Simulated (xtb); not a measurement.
# C4H13BSi (SMILES CCBCC[SiH3]) at GFN1-xTB


Program for the calculation: xtb 6.7.1.

5 further runs of the same task are left out: 2 that didn't finish, 3 set aside as unsound or not needed.

## (1) The system as given

The species is C4H13BSi (19 atoms), meant as a singlet with charge 0. As SMILES, `CCBCC[SiH3]`. The coordinates come from a GFN2-xTB relaxation. This is one conformer, not always the lowest.

Some bond lengths: C1–C2 1.529 Å, C2–B3 1.577 Å, B3–C4 1.575 Å, C4–C5 1.545 Å, C5–Si6 1.901 Å, C1–H7 1.089 Å, C1–H8 1.088 Å, C1–H9 1.088 Å, C2–H10 1.096 Å, C2–H11 1.096 Å, B3–H12 1.175 Å, C4–H13 1.090 Å, C4–H14 1.092 Å, C5–H15 1.092 Å, C5–H16 1.092 Å, Si6–H17 1.465 Å. Some angles: C1–C2–B3 117.9°, C2–B3–C4 123.3°, B3–C4–C5 105.9°, C4–C5–Si6 112.4°, C1–C2–H10 108.6°, C1–C2–H11 108.6°, B3–C2–H10 108.5°, B3–C2–H11 108.0°, C2–C1–H7 110.9°, C2–C1–H8 110.8°.

## (2) Energy and forces at GFN1-xTB

File xtb.inp:

```
$chrg 0
$spin 0
$end
```

File struc.xyz:

```xyz
19
C4H13BSi
C      1.810760    -1.684660    -0.074120
C      2.164670    -0.271250    -0.537910
B      0.983390     0.688840    -0.949070
C     -0.536160     0.318770    -0.762670
C     -0.954710     0.918000     0.599050
Si    -2.777450     0.570420     1.013450
H      2.707620    -2.244480     0.187830
H      1.164640    -1.653540     0.800280
H      1.292760    -2.226880    -0.862160
H      2.862960    -0.343350    -1.379060
H      2.742920     0.221460     0.252440
H      1.263240     1.762410    -1.336230
H     -0.737890    -0.752640    -0.743890
H     -1.176410     0.752540    -1.533440
H     -0.311800     0.510320     1.381780
H     -0.772140     1.994360     0.586190
H     -2.984240    -0.876590     1.115000
H     -3.629780     1.110760    -0.048050
H     -3.112390     1.205520     2.290580
```

Started as:

```bash
$ xtb --input xtb.inp --json --grad --gfn 1 -P 1 -- struc.xyz > out.txt
```

Standard output, cut to the lines that bear on the results:

```text
* xtb version 6.7.1
[...]
          :  # basis functions                  56          :
[...]
          :  # electrons                        36          :
[...]
          :  Hamiltonian                  GFN1-xTB          :
[...]
          :  net charge                          0          :
          :  unpaired electrons                  0          :
[...]
   *** convergence criteria satisfied after 10 iterations ***
[...]
         ::                     SUMMARY                     ::
         :::::::::::::::::::::::::::::::::::::::::::::::::::::
         :: total energy             -18.723810860302 Eh    ::
         :: gradient norm              0.026195023968 Eh/a0 ::
         :: HOMO-LUMO gap              4.257624110063 eV    ::
         ::.................................................::
         :: SCC energy               -18.968575360556 Eh    ::
         :: -> electrostatic           0.005219394009 Eh    ::
         :: repulsion energy           0.252020511652 Eh    ::
         :: dispersion energy         -0.007256011397 Eh    ::
         :: halogen bond corr.         0.000000000000 Eh    ::
         :: add. restraining           0.000000000000 Eh    ::
         :: total charge               0.000000000000 e     ::
         :::::::::::::::::::::::::::::::::::::::::::::::::::::
[...]
        18        2.0000           -0.4234331             -11.5222 (HOMO)
        19                         -0.2669683              -7.2646 (LUMO)
[...]
     #   Z sym  total        # sym  WBO       # sym  WBO       # sym  WBO
 ---------------------------------------------------------------------------
     1   6 C    3.997 --     2 C    1.015     7 H    0.988     9 H    0.988
                             8 H    0.988
     2   6 C    3.979 --     3 B    1.036     1 C    1.015    10 H    0.953
                            11 H    0.949
     3   5 B    3.194 --     2 C    1.036     4 C    1.022    12 H    0.955
     4   6 C    3.979 --     3 B    1.022    13 H    0.967    14 H    0.964
                             5 C    0.928
     5   6 C    3.955 --     6 Si   1.048    16 H    0.930    15 H    0.930
                             4 C    0.928
     6  14 Si   4.074 --     5 C    1.048    17 H    0.936    18 H    0.936
                            19 H    0.934
     7   1 H    1.006 --     1 C    0.988
     8   1 H    1.005 --     1 C    0.988
[...]
          | TOTAL ENERGY              -18.723810860302 Eh   |
          | GRADIENT NORM               0.026195023968 Eh/α |
          | HOMO-LUMO GAP               4.257624110063 eV   |
           -------------------------------------------------
[...]
```

Standard error:

```text
normal termination of xtb
```

Wall time 0.033 s (1 thread of AMD EPYC 9R45 (Zen 5), shared host).

## (3) A single-point energy at GFN1-xTB (ddCOSMO water)

File xcontrol:

```
$chrg 0
$spin 0
$end
```

File geo.gen:

```
19 C
 C B Si H
   1  1      1.81076000     -1.68466000     -0.07412000
   2  1      2.16467000     -0.27125000     -0.53791000
   3  2      0.98339000      0.68884000     -0.94907000
   4  1     -0.53616000      0.31877000     -0.76267000
   5  1     -0.95471000      0.91800000      0.59905000
   6  3     -2.77745000      0.57042000      1.01345000
   7  4      2.70762000     -2.24448000      0.18783000
   8  4      1.16464000     -1.65354000      0.80028000
   9  4      1.29276000     -2.22688000     -0.86216000
  10  4      2.86296000     -0.34335000     -1.37906000
  11  4      2.74292000      0.22146000      0.25244000
  12  4      1.26324000      1.76241000     -1.33623000
  13  4     -0.73789000     -0.75264000     -0.74389000
  14  4     -1.17641000      0.75254000     -1.53344000
  15  4     -0.31180000      0.51032000      1.38178000
  16  4     -0.77214000      1.99436000      0.58619000
  17  4     -2.98424000     -0.87659000      1.11500000
  18  4     -3.62978000      1.11076000     -0.04805000
  19  4     -3.11239000      1.20552000      2.29058000
```

Started as:

```bash
$ xtb geo.gen --gfn 1 --scc --norestart --input xcontrol --cosmo water -P 1 | tee out.txt
```

Standard output, cut to the lines that bear on the results:

```text
* xtb version 6.7.1
[...]
      * Solvation model:               COSMO
        Solvent                        water
[...]
        Solvent mass                       1.8000E+01 g/mol
[...]
          :  # basis functions                  56          :
[...]
          :  # electrons                        36          :
[...]
          :  Hamiltonian                  GFN1-xTB          :
[...]
          :  net charge                          0          :
          :  unpaired electrons                  0          :
[...]
   *** convergence criteria satisfied after 10 iterations ***
[...]
         ::                     SUMMARY                     ::
         :::::::::::::::::::::::::::::::::::::::::::::::::::::
         :: total energy             -18.726511173419 Eh    ::
         :: total w/o Gsasa/hb       -18.724372114137 Eh    ::
         :: gradient norm              0.026912740501 Eh/a0 ::
         :: HOMO-LUMO gap              4.263220718684 eV    ::
         ::.................................................::
         :: SCC energy               -18.971275673674 Eh    ::
         :: -> electrostatic           0.005559572765 Eh    ::
         :: -> Gsolv                  -0.002790500671 Eh    ::
         ::    -> Gelec               -0.000651441389 Eh    ::
         ::    -> Gsasa               -0.002139059282 Eh    ::
         ::    -> Ghb                  0.000000000000 Eh    ::
         ::    -> Gshift               0.000000000000 Eh    ::
         :: repulsion energy           0.252020511652 Eh    ::
         :: dispersion energy         -0.007256011397 Eh    ::
         :: halogen bond corr.         0.000000000000 Eh    ::
[...]
        18        2.0000           -0.4222574             -11.4902 (HOMO)
        19                         -0.2655869              -7.2270 (LUMO)
[...]
          | TOTAL ENERGY              -18.726511173419 Eh   |
          | GRADIENT NORM               0.026912740501 Eh/α |
          | HOMO-LUMO GAP               4.263220718684 eV   |
           -------------------------------------------------
[...]
```

Standard error:

```text
normal termination of xtb
```

Run time: 0.13 s. Hardware: 1 thread of AMD EPYC 9R45 (Zen 5), shared host.

## (4) Outcome

Level: GFN1-xTB.

| quantity | value |
| --- | --- |
| gas phase: total energy | -18.72381 Eh |
| gas phase: dipole moment | 0.85 D |
| gas phase: HOMO energy | -11.52 eV |
| gas phase: LUMO energy | -7.26 eV |
| gas phase: HOMO–LUMO gap | 4.26 eV |
| gas phase: dispersion energy | -19.05 kJ/mol |
| gas phase: largest force on an atom | 0.692 eV/Å |
| ddCOSMO, water: total energy | -18.72651 Eh |
| ddCOSMO, water: dipole moment | 0.94 D |
| ddCOSMO, water: HOMO energy | -11.49 eV |
| ddCOSMO, water: LUMO energy | -7.23 eV |
| ddCOSMO, water: HOMO–LUMO gap | 4.26 eV |
| ddCOSMO, water: dispersion energy | -19.05 kJ/mol |
| ddCOSMO, water: solvent term in the energy | -7.3 kJ/mol |
| energy change from gas to solvent at fixed shape | -0.073 eV |

What this shows: The solvent model (ddCOSMO, water) lowers the energy by 0.07 eV (−1.7 kcal/mol) at the same shape. The largest force (gas phase) is 0.69 eV/Å: the shape isn't a stationary point for this species at this level.
